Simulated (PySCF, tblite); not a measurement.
# C₅H₁₁B₂O radical: geometry, infrared bands and EPR parameters

What infrared bands and EPR parameters should C₅H₁₁B₂O radical (`BOBC(C)(C)[C]=C`) show?

Programs: tblite 0.8.0 and PySCF 2.14.0, with density-fitted response routines of our own. Each step states its level of theory. These are calculated values for one molecule in the gas phase, unless marked as measured. Atoms count from 0, in the outputs and in this text.

## Step 1: The molecule as given

19 atoms, charge 0, multiplicity 2; geometry from: force field or distance geometry start.

Bonds of the start (Å): B0–O1 1.45, O1–B2 1.43, B2–C3 1.61, C3–C4 1.54, C3–C5 1.52, C3–C6 1.48, C6–C7 1.33, B0–H8 1.18, B0–H9 1.19, B2–H10 1.18, C4–H11 1.10, C4–H12 1.10, C4–H13 1.10, C5–H14 1.13, C5–H15 1.11, C5–H16 1.13, C7–H17 1.08, C7–H18 1.08.

## Step 2: Optimising the geometry with GFN2-xTB

What the job is given:

```
{"job": {"kind": "relax", "xc": "GFN2-xTB", "basis": "xTB"}, "charge": 0, "multiplicity": 2}
B      3.192400     0.369600    -0.152200
O      1.995900    -0.371300     0.210700
B      0.927900    -0.306600    -0.739300
C     -0.574900    -0.241800    -0.177300
C     -1.204800    -1.619900    -0.444200
C     -0.563100    -0.036900     1.326000
C     -1.362800     0.815200    -0.852500
C     -1.712900     1.920500    -0.194700
H      3.274400     1.087500    -1.086300
H      4.222700    -0.041600     0.271600
H      1.089800    -0.492800    -1.896200
H     -2.114500    -1.509700    -1.045100
H     -0.461300    -2.211800    -1.006800
H     -1.374800    -2.065500     0.545200
H      0.199100     0.755400     1.607400
H     -1.564500     0.203400     1.746300
H     -0.216400    -1.016500     1.770900
H     -1.468700     2.107700     0.836400
H     -2.293400     2.664300    -0.727400
```

The run is started by

```
> OMP_NUM_THREADS=1 python probes_run.py task.json out
```

This one command runs all jobs of the session in turn.

Standard output:

```text
step      E/eV     max force
  0    -619.10570    4.093
  1    -619.59720    2.543
  2    -619.81548    2.398
  3    -619.94587    1.015
  4    -620.04031    0.647
  5    -620.08726    0.721
  6    -620.15357    0.735
  7    -620.20449    0.605
  8    -620.24856    0.576
  9    -620.29177    0.624
 10    -620.33695    0.645
 11    -620.38669    0.568
 12    -620.43247    0.468
 13    -620.46754    0.422
 14    -620.49987    0.425
 15    -620.53579    0.430
 16    -620.56285    0.418
 17    -620.58319    0.341
 18    -620.60152    0.312
 19    -620.61886    0.320
 20    -620.63916    0.254
 21    -620.65850    0.317
 22    -620.67266    0.301
 23    -620.68360    0.303
 24    -620.69570    0.314
 25    -620.70679    0.236
 26    -620.71511    0.218
 27    -620.72006    0.167
 28    -620.72580    0.194
 29    -620.73259    0.222
 30    -620.73918    0.163
 31    -620.74356    0.185
 32    -620.74708    0.190
 33    -620.75167    0.194
 34    -620.75804    0.200
 35    -620.76434    0.161
 36    -620.76858    0.163
 37    -620.77146    0.159
 38    -620.77449    0.150
 39    -620.77899    0.195
 40    -620.78500    0.174
 41    -620.79039    0.134
 42    -620.79424    0.161
 43    -620.79817    0.165
 44    -620.80333    0.175
 45    -620.80916    0.174
 46    -620.81363    0.116
 47    -620.81634    0.104
 48    -620.81823    0.097
 49    -620.82019    0.119
 50    -620.82239    0.121
 51    -620.82491    0.134
 52    -620.82761    0.143
 53    -620.83032    0.105
 54    -620.83276    0.104
 55    -620.83562    0.112
 56    -620.83877    0.118
 57    -620.84202    0.107
 58    -620.84473    0.142
 59    -620.84702    0.100
 60    -620.84884    0.150
 61    -620.85090    0.099
 62    -620.85341    0.103
 63    -620.85544    0.097
 64    -620.85709    0.102
 65    -620.85926    0.096
 66    -620.86223    0.134
 67    -620.86682    0.199
 68    -620.87230    0.294
 69    -620.88210    0.325
 70    -620.89117    0.210
 71    -620.89490    0.172
 72    -620.89762    0.267
 73    -620.90071    0.156
 74    -620.90317    0.126
 75    -620.90773    0.141
 76    -620.90962    0.140
 77    -620.91282    0.115
 78    -620.91495    0.106
 79    -620.91786    0.146
 80    -620.92101    0.176
 81    -620.92400    0.199
 82    -620.92826    0.164
 83    -620.93319    0.161
 84    -620.94106    0.245
 85    -620.94672    0.238
 86    -620.95191    0.140
 87    -620.95373    0.142
 88    -620.95590    0.141
 89    -620.95745    0.127
 90    -620.96128    0.121
 91    -620.96391    0.165
 92    -620.96709    0.191
 93    -620.97105    0.190
 94    -620.97873    0.189
 95    -620.99033    0.298
 96    -621.00116    0.483
 97    -621.01626    0.338
 98    -621.01019    0.692
 99    -621.04140    0.304
100    -621.05802    0.298
101    -621.08467    0.478
102    -621.10328    0.518
103    -621.12328    0.405
104    -621.13633    0.644
105    -621.15786    0.303
106    -621.18793    0.602
107    -621.22385    0.482
108    -621.25306    0.505
109    -621.26596    1.283
110    -621.30125    0.599
111    -621.31346    0.380
112    -621.32539    0.240
113    -621.33824    0.340
114    -621.34599    0.210
115    -621.35402    0.207
116    -621.35996    0.171
117    -621.36323    0.168
118    -621.36834    0.161
119    -621.37246    0.169
120    -621.37558    0.160
121    -621.37851    0.122
122    -621.38092    0.089
123    -621.38303    0.116
124    -621.38485    0.124
125    -621.38683    0.120
126    -621.38874    0.106
127    -621.39168    0.098
128    -621.39567    0.119
129    -621.40022    0.129
130    -621.40491    0.135
131    -621.41013    0.129
132    -621.41639    0.125
133    -621.41708    0.386
134    -621.42431    0.226
135    -621.42810    0.173
136    -621.43201    0.143
137    -621.43739    0.239
138    -621.44266    0.225
139    -621.45052    0.279
140    -621.45707    0.209
141    -621.46416    0.161
142    -621.47278    0.262
143    -621.47701    0.159
144    -621.48272    0.163
145    -621.48693    0.121
146    -621.48861    0.102
147    -621.48975    0.112
148    -621.49062    0.073
149    -621.49151    0.089
150    -621.49255    0.103
151    -621.49357    0.074
152    -621.49481    0.077
153    -621.49613    0.089
154    -621.49741    0.076
155    -621.49841    0.059
156    -621.49927    0.055
157    -621.50010    0.052
158    -621.50094    0.087
159    -621.50188    0.120
160    -621.50325    0.128
161    -621.50542    0.115
162    -621.50866    0.122
163    -621.51236    0.134
164    -621.51620    0.205
165    -621.52118    0.266
166    -621.52701    0.338
167    -621.53462    0.260
168    -621.53843    0.353
169    -621.55296    0.236
170    -621.56304    0.182
171    -621.58384    0.336
172    -621.61399    0.502
173    -621.66359    0.658
174    -621.70830    0.715
175    -621.76316    0.544
176    -621.81377    0.743
177    -621.86309    0.668
178    -621.92126    0.677
179    -621.94522    0.955
180    -621.98668    0.386
181    -622.00135    0.769
182    -622.01476    0.379
183    -622.01856    0.305
184    -622.02431    0.469
185    -622.03009    0.274
186    -622.03447    0.194
187    -622.03924    0.165
188    -622.04331    0.210
189    -622.04594    0.248
190    -622.05027    0.174
191    -622.05314    0.103
192    -622.05499    0.081
193    -622.05582    0.072
194    -622.05649    0.082
195    -622.05748    0.067
196    -622.05843    0.088
197    -622.05978    0.097
198    -622.06162    0.123
199    -622.06317    0.105
200    -622.06420    0.117
201    -622.06474    0.086
202    -622.06519    0.057
203    -622.06558    0.068
204    -622.06590    0.045
205    -622.06623    0.044
206    -622.06693    0.053
207    -622.06749    0.064
208    -622.06821    0.058
209    -622.06883    0.059
210    -622.06931    0.054
211    -622.06957    0.033
212    -622.06976    0.030
213    -622.06988    0.029
214    -622.07000    0.026
215    -622.07008    0.027
216    -622.07020    0.027
217    -622.07033    0.031
218    -622.07050    0.035
219    -622.07072    0.043
220    -622.07104    0.047
221    -622.07148    0.058
222    -622.07201    0.081
223    -622.07266    0.078
224    -622.07364    0.053
225    -622.07432    0.055
226    -622.07504    0.062
227    -622.07539    0.069
228    -622.07573    0.048
229    -622.07601    0.038
230    -622.07646    0.051
231    -622.07677    0.062
232    -622.07717    0.049
233    -622.07754    0.033
234    -622.07792    0.038
235    -622.07824    0.035
236    -622.07845    0.055
237    -622.07868    0.036
238    -622.07895    0.032
239    -622.07918    0.034
240    -622.07944    0.034
241    -622.07961    0.031
242    -622.07979    0.047
243    -622.08001    0.041
244    -622.08024    0.049
245    -622.08051    0.039
246    -622.08074    0.034
247    -622.08097    0.034
248    -622.08135    0.043
249    -622.08172    0.085
250    -622.08209    0.073
251    -622.08265    0.057
252    -622.08311    0.035
253    -622.08349    0.042
254    -622.08388    0.041
255    -622.08427    0.040
256    -622.08460    0.042
257    -622.08446    0.099
258    -622.08513    0.045
259    -622.08533    0.023
260    -622.08561    0.035
261    -622.08572    0.021
262    -622.08580    0.018
263    -622.08585    0.020
264    -622.08590    0.019
265    -622.08595    0.019
266    -622.08602    0.023
267    -622.08609    0.025
268    -622.08614    0.026
269    -622.08619    0.020
270    -622.08625    0.018
271    -622.08633    0.022
272    -622.08642    0.026
273    -622.08651    0.030
274    -622.08662    0.034
275    -622.08676    0.035
276    -622.08694    0.032
277    -622.08714    0.029
278    -622.08729    0.024
279    -622.08743    0.031
280    -622.08758    0.030
281    -622.08775    0.028
282    -622.08792    0.027
283    -622.08803    0.023
284    -622.08806    0.017
285    -622.08808    0.011
286    -622.08810    0.008
```

Relaxation path: (not every step is listed)

```csv
step,energy from step 0 (eV),largest force (eV/Å)
0,0.0000,4.0927
1,-0.4915,2.5426
2,-0.7098,2.3980
3,-0.8402,1.0153
4,-0.9346,0.6471
5,-0.9816,0.7207
6,-1.0479,0.7348
7,-1.0988,0.6053
8,-1.1429,0.5756
35,-1.6586,0.1609
62,-1.7477,0.1033
89,-1.8518,0.1270
116,-2.2543,0.1711
143,-2.3713,0.1593
170,-2.4573,0.1816
197,-2.9541,0.0971
224,-2.9679,0.0535
251,-2.9769,0.0571
278,-2.9816,0.0243
281,-2.9821,0.0285
282,-2.9822,0.0272
283,-2.9823,0.0227
284,-2.9824,0.0166
285,-2.9824,0.0108
286,-2.9824,0.0075
```

Distances of close pairs at the start and the end, largest changes first:

```csv
bond,before (Å),after (Å),change (Å)
B2–C3,1.606,2.608,+1.003
B2–C6,2.553,1.595,-0.958
B0–O1,1.453,1.295,-0.158
O1–B2,1.431,1.299,-0.132
C3–C6,1.481,1.395,-0.087
C3–C4,1.539,1.491,-0.047
C6–C7,1.333,1.377,+0.044
C5–H16,1.130,1.087,-0.043
```

The next job starts from the end point, and lists it.

## Step 3: Infrared spectrum with GFN2-xTB

What the job is given:

```
{"job": {"kind": "ir", "xc": "GFN2-xTB", "basis": "xTB"}, "charge": 0, "multiplicity": 2}
B      3.117486     0.904408    -1.402267
O      1.871698     0.553680    -1.445426
B      0.618969     0.210676    -1.438409
C     -0.920439    -0.542773     0.527993
C     -0.721091    -1.970484     0.146622
C     -1.806806    -0.297145     1.708514
C     -0.278445     0.493035    -0.150071
C     -0.394318     1.808568     0.239742
H      3.426198     2.000043    -1.716348
H      3.931233     0.119102    -1.061278
H      0.152355    -0.254820    -2.421962
H     -0.078959    -2.063892    -0.724439
H     -0.267507    -2.523360     0.973140
H     -1.680240    -2.447424    -0.066948
H     -1.247123     0.152575     2.530763
H     -2.614114     0.389721     1.452587
H     -2.242775    -1.228152     2.061797
H     -0.998426     2.119739     1.073556
H      0.122501     2.585754    -0.295028
```

Standard output:

```text
mode    cm-1     km/mol
  1      -9.1      0.28
  2      65.4      0.01
  3     101.1      0.08
  4     115.0      1.04
  5     138.2      1.06
  6     187.6      0.70
  7     232.2      0.10
  8     269.3      0.96
  9     295.6      0.70
 10     329.4      1.86
 11     373.3      0.17
 12     438.1      1.61
 13     458.2      2.08
 14     530.4      4.82
 15     571.7      1.37
 16     748.1     26.92
 17     751.7     22.19
 18     792.0     54.13
 19     872.6     24.38
 20     880.5     80.56
 21     950.7     10.54
 22     951.0     33.13
 23     986.5      4.49
 24     989.3      9.21
 25     999.4      3.72
 26    1039.4     10.80
 27    1094.4     84.92
 28    1160.9     43.72
 29    1251.9     16.83
 30    1261.0     29.09
 31    1342.1     10.02
 32    1391.2     11.62
 33    1394.4     12.44
 34    1429.2     34.82
 35    1465.9     11.15
 36    1471.3      5.34
 37    1476.8      0.36
 38    1490.8      2.04
 39    1496.3      4.18
 40    1627.2    269.62
 41    2497.9    185.41
 42    2531.6    187.04
 43    2537.8    175.23
 44    2949.0     24.74
 45    2967.3     26.10
 46    2975.3     34.28
 47    2993.3     19.52
 48    3041.6     27.41
 49    3055.2     33.60
 50    3108.3     26.81
 51    3132.0     46.51
```

Which atoms move in the most intense modes:

```csv
cm⁻¹,km/mol,atoms
792,54.1,"H10 48 %, B2 35 %"
880,80.6,"H9 33 %, H8 33 %, B0 23 %"
1094,84.9,"H10 21 %, C6 13 %, B2 11 %"
1627,269.6,"O1 58 %, B0 21 %, B2 20 %"
2498,185.4,H10 92 %
2532,187.0,"H9 68 %, H8 27 %"
2538,175.2,"H8 65 %, H9 24 %, B0 11 %"
3132,46.5,"H18 54 %, H17 36 %"
```

The optimised geometry no longer has the bonds of the starting formula, so what follows describes that rearranged structure.

## Step 4: g tensor and hyperfine couplings: B3LYP/pcH-1

Settings changed since step 3:

```diff
@@ -1,2 +1,2 @@
-{"job": {"kind": "ir", "xc": "GFN2-xTB", "basis": "xTB"}, "charge": 0, "multiplicity": 2}
+{"job": {"kind": "epr", "basis": "pcH-1"}, "charge": 0, "multiplicity": 2}
 B      3.117486     0.904408    -1.402267
```

Level: UKS B3LYP, pcH-1 on B C H O, non-relativistic, mean-field spin-orbit, GIAO.

Standard output:

```text
UKS, coarse grid
  cycle   1  E = -322.00567802  |g| = 5.44e-01
  cycle   2  E = -321.82714641  |g| = 8.84e-01
  cycle   3  E = -322.12095354  |g| = 1.23e-01
  cycle   4  E = -322.12685772  |g| = 3.76e-02
  cycle   5  E = -322.12764360  |g| = 7.89e-03
  cycle   6  E = -322.12768985  |g| = 6.22e-03
  cycle   7  E = -322.12771651  |g| = 2.49e-03
  cycle   8  E = -322.12772268  |g| = 1.29e-03
  cycle   9  E = -322.12772375  |g| = 3.64e-04
UKS, final grid
  cycle   1  E = -322.12769971  |g| = 5.10e-04
  cycle   2  E = -322.12769951  |g| = 8.19e-04
  cycle   3  E = -322.12769985  |g| = 7.03e-05
  cycle   4  E = -322.12769985  |g| = 1.87e-05
E = -322.12769985 Eh   <S^2> = 0.7759 (exact 0.7500)
g shifts (ppm)      1          2          3
  rmc          -137       -137       -137
  gc             -2         33         26
  oz_so          16        508        767
  total        -124        404        657
hyperfine (MHz)  atom isotope    a_iso     a_fc   dipolar eigenvalues
    0   11B       0.22       0.22     -0.30     -0.18      0.48
    1   17O       4.35       4.35     -0.88     -0.47      1.36
    2   11B       5.43       5.43     -0.88     -0.28      1.16
    3   13C      61.47      61.47    -54.05    -52.68    106.73
    4   13C     -24.05     -24.05     -1.61      0.57      1.04
    5   13C     -21.30     -21.30     -0.67     -0.58      1.25
    6   13C     -43.48     -43.48    -25.38      9.97     15.41
    7   13C      50.91      50.91    -47.78    -45.81     93.59
    8    1H      -0.90      -0.90     -0.62     -0.57      1.19
    9    1H      -0.34      -0.34     -0.56     -0.40      0.96
   10    1H      -4.86      -4.86     -1.91     -0.49      2.40
   11    1H       1.75       1.75     -3.30     -2.48      5.78
   12    1H      77.71      77.71     -3.57     -2.55      6.11
   13    1H      71.38      71.38     -3.46     -2.72      6.18
   14    1H      58.85      58.85     -3.86     -1.64      5.50
   15    1H      50.19      50.19     -3.95     -1.54      5.49
   16    1H       2.06       2.06     -3.05     -2.68      5.74
   17    1H     -37.69     -37.69    -20.05     -0.82     20.87
   18    1H     -38.78     -38.78    -23.59     -0.03     23.62
```

Run time: 91 s. Hardware: 1 thread of Arm Neoverse V1, shared host; peak memory 1 GiB.

Principal g values 2.00220, 2.00272, 2.00298; g(iso) = 2.00263, against 2.00232 for a free electron.

Hyperfine couplings, nucleus by nucleus at this fixed geometry (no averaging over rotations):

```csv
nuclei,isotope,a(iso) (MHz),"a(iso) (G, at g = 2.0023)",largest dipolar term (MHz)
H12,1H,77.7,27.7,6.1
H13,1H,71.4,25.5,6.2
C3,13C,61.5,21.9,106.7
H14,1H,58.8,21.0,5.5
C7,13C,50.9,18.2,93.6
H15,1H,50.2,17.9,5.5
C6,13C,-43.5,-15.5,-25.4
H18,1H,-38.8,-13.8,23.6
H17,1H,-37.7,-13.5,20.9
C4,13C,-24.0,-8.6,-1.6
C5,13C,-21.3,-7.6,1.2
B2,11B,5.4,1.9,1.2
H10,1H,-4.9,-1.7,2.4
O1,17O,4.4,1.6,1.4
```

Mulliken spin populations:

B0 0.00; O1 0.00; B2 0.00; C3 0.65; C4 -0.06; C5 -0.05; C6 -0.25; C7 0.65; H8 0.00; H9 0.00; H10 0.00; H11 0.00; H12 0.03; H13 0.03; H14 0.03; H15 0.02; H16 0.00; H17 -0.03; H18 -0.03

Orbitals, density, ELF and potential are computed afterwards from the orbital file.

ELF in a plane through or near 9 of the atoms.

Values, 10 rows by 14 columns:
```
0.00 0.00 0.00 0.00 0.00 0.00 0.00 0.00 0.00 0.00 0.00 0.00 0.00 0.00
0.00 0.00 0.00 0.00 0.00 0.00 0.01 0.03 0.03 0.00 0.00 0.00 0.00 0.00
0.00 0.00 0.00 0.00 0.00 0.95 0.77 0.91 0.95 0.01 0.04 0.00 0.00 0.00
0.00 0.01 0.62 0.52 0.00 0.83 0.89 0.40 0.30 0.87 0.96 0.04 0.00 0.00
0.00 0.23 1.00 0.89 0.18 0.10 0.48 0.54 0.20 0.84 0.71 0.04 0.00 0.00
0.00 0.03 0.63 0.32 0.76 0.83 0.84 0.61 0.29 0.34 0.73 0.38 0.00 0.00
0.00 0.00 0.02 0.12 0.56 0.43 0.09 0.40 0.43 0.68 0.02 0.00 0.00 0.00
0.00 0.00 0.00 0.00 0.00 0.00 0.11 1.00 0.56 0.92 0.43 0.00 0.00 0.00
0.00 0.00 0.00 0.00 0.00 0.00 0.01 0.29 0.04 0.05 0.00 0.00 0.00 0.00
0.00 0.00 0.00 0.00 0.00 0.00 0.00 0.00 0.00 0.00 0.00 0.00 0.00 0.00
```
The map spans 13.7 Å across and 10.2 Å up, centred on the molecule. Atoms in the plane (x, y in Å): O1 (-2.4, -0.3), C3 (1.2, -0.2), C4 (1.3, -1.6), C6 (0.0, 0.5), C7 (-0.2, 1.8), H11 (0.4, -2.1), H15 (2.7, 1.3), H17 (0.6, 2.5), H18 (-1.1, 2.3).

log10 of the density (e/Å³) in the same plane.

Ten even steps from ' ' (-4.0) to '@' (1.8):
```
                                                        
                          ......                        
                    ....::::::::::..                    
                  ::------======--::....                
                ..--==++++++**++++--::::::..            
      ..........::--++******##**++==--==--::..          
    ..::::----::::--++**##@@##**++==++++++--::          
  ..::--========--====++**####++==++**##++==--..        
  ..::--==++++==++++==++**####**++********==--..        
  ..::--==++++****##******%%######******++==--::        
  ..::--==++++**##%%##********##%%**++++++==--..        
    ..::--==++****##**++++++++**##**++====--::..        
      ::::--==++++++++++====++**##****==--::..          
      ....::------====--==++**######**++==::..          
          ........::::::--++********++==--::            
                  ....::--==++++++====--::..            
                        ..::----------::..              
                          ............                  
                                                        
                                                        
```
The map spans 13.7 Å across and 10.2 Å up, centred on the molecule. Atoms in the plane (x, y in Å): O1 (-2.4, -0.3), C3 (1.2, -0.2), C4 (1.3, -1.6), C6 (0.0, 0.5), C7 (-0.2, 1.8), H11 (0.4, -2.1), H15 (2.7, 1.3), H17 (0.6, 2.5), H18 (-1.1, 2.3).

On the surface of density 0.002 e/bohr³ the electrostatic potential runs from -0.63 V near C7 to 1.09 V near B0.

The spin density lies nearest to C3, C7 about 33 % each; C6 10 % (beta excess).

## Step 5: What came out

| quantity | value |
| --- | --- |
| strongest single infrared mode (GFN2-xTB) | 1627 cm⁻¹, 270 km/mol |
| zero-point energy (GFN2-xTB) | 93.2 kcal/mol |
| g(iso) (B3LYP) | 2.00263 |
| ⟨S²⟩ | 0.776 (exact 0.75) |
| largest a(iso) | 1H on H12, 77.7 MHz |
| potential on the surface of density 0.002 e/bohr³, 1st and 99th percentile | -0.63 V and 1.09 V |

What this shows: Relaxing lowered the energy by 2.982 eV in 286 steps; the close pair that moved most is B2–C3, from 1.606 to 2.608 Å. The frame itself reshapes: B2···C3 goes from 1.61 to 2.61 Å, B2···C6 goes from 2.55 to 1.60 Å. The lowest mode is slightly imaginary (9i cm⁻¹), a soft motion within the noise of the Hessian, so the minimum is not strictly shown. The strongest single mode, at 1627 cm⁻¹, moves mainly O1. Unscaled tight-binding wavenumbers are off by several per cent, some by more. Its intensities can rank the bands wrongly. The structure rearranged or came apart on optimisation; the results belong to the end geometry, not to the formula as drawn. The largest spin populations lie on C3 (0.65 e), C7 (0.65 e). The isotropic g lies 0.3 ppt above the free-electron value. These values are for one conformer; the search (at its own cheap level) found 1 more, at 0.81 kcal/mol, and measured spectra average over such forms.
